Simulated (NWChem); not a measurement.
Species: C2H5O2 cation; SMILES [OH+]=C(O)C

```xyz
9

C      0.0256    -1.4224     0.0030
C     -0.0073     0.0532     0.0086
O     -1.1427     0.6432    -0.1134
O      1.0367     0.8137     0.0993
H      0.8412    -1.8164     0.6399
H     -0.9534    -1.8287     0.3175
H      0.2104    -1.7593    -1.0435
H     -1.0662     1.6308    -0.1323
H      1.8844     0.3202     0.1937
```
Atoms are numbered in this order, from 1.

Program: NWChem. Pople sets run with spherical d functions. STO-3G and 3-21G are far too small for this property and stand as cheap habits. All runs use the structure optimised with PBE-D3(BJ)/def2-SVP. Field at 589 nm.

Order these runs by computing time, cheapest first, and give rough ratios: B3LYP/STO-3G; B3LYP/def2-SVPD; B3LYP/6-31G*.

B3LYP/STO-3G (1), B3LYP/6-31G* (4), B3LYP/def2-SVPD (10). Ratios are rough, from one shared machine; the cheapest took very roughly 4 core-seconds. What differs between the cheapest and the dearest: isotropic polarisability (bohr³) 17.2 → 31.6; anisotropy (bohr³) 14.4 → 12.4.
